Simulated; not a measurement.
# MnN: the cost of one run

Computed with an electronic-structure code (DFT LDA without U, plane waves, PAW, unless a step's input says otherwise).

**1. The structure to begin with**

The structure is hexagonal, space group P6_3/mmc (No. 194). Conventional cell: a = 3.291 Å, b = 3.291 Å, c = 4.588 Å, α = 90.00°, β = 90.00°, γ = 120.00°. Mn (site symmetry -3m) has 6 N at 2.22 Å and 2 Mn at 2.29 Å in its first shell of neighbours. Around N (site symmetry -6m2) lie 6 Mn at 2.22 Å.

Coordinates:

```
Mn N
1.0
     3.29149    0.00000    0.00000
    -1.64574    2.85051    0.00000
     0.00000    0.00000    9.17506
Mn N
4 4
Direct
  0.00000 0.00000 0.00000
  0.00000 0.00000 0.25000
  0.00000 0.00000 0.50000
  0.00000 0.00000 0.75000
  0.33333 0.66667 0.12500
  0.66667 0.33333 0.37500
  0.33333 0.66667 0.62500
  0.66667 0.33333 0.87500
```

An earlier series on this cell reached its lowest free state from «ferromagnetic start, free, default search», perhaps among other starts.

**2. Total moment held at first, then free, 8.00 μB per cell**

Contents of input.yaml:

```yaml
crystal:
  lattice:
    - [3.29148849, 0.0, 0.0]
    - [-1.64574425, 2.85051265, 0.0]
    - [0.0, 0.0, 9.17505828]
  atoms:
    - { symbol: Mn, position: [0.0, 0.0, 0.0], spin: 2.0 }
    - { symbol: Mn, position: [0.0, 0.0, 0.25], spin: 2.0 }
    - { symbol: "N", position: [0.3333333333, 0.6666666667, 0.125] }
    - { symbol: "N", position: [0.6666666667, 0.3333333333, 0.375] }
    - { symbol: Mn, position: [0.0, 0.0, 0.5], spin: 2.0 }
    - { symbol: Mn, position: [0.0, 0.0, 0.75], spin: 2.0 }
    - { symbol: "N", position: [0.3333333333, 0.6666666667, 0.625] }
    - { symbol: "N", position: [0.6666666667, 0.3333333333, 0.875] }
basis:
  ecutwfc: 420
  ecutrho_ratio: 4
kpoints:
  mp_grid: { grid: [7, 7, 2] }
hamiltonian:
  xc: lda
scf:
  occupations: { method: gaussian, width: 0.05 }
  lower_state_search: "off"
  max_iter: 150
output:
  forces: true
  stress: true
  eigenvalues: true
  populations: true
  hubbard:
    sites:
      - { site: 0, l: d }
      - { site: 1, l: d }
      - { site: 4, l: d }
      - { site: 5, l: d }
magnetization:
  spin_polarized: true
  initial_magnetization: 8.0
  spin_locking: { lock_magnetization: soft, n_iters: 6 }
```

The lock is temporary (n_iters 6) and is released on the way.

Launch:

```
dft run input.yaml --threads 4 --pin off --max-ram 6144MiB --backend cpu --events-out ev --progress --plain --runs-dir out
```

**Question.** How long does this run take on 4 threads of Arm Neoverse N1, shared host, and how much memory does it need?

About 7.6 s, with a peak of 0.51 GiB.
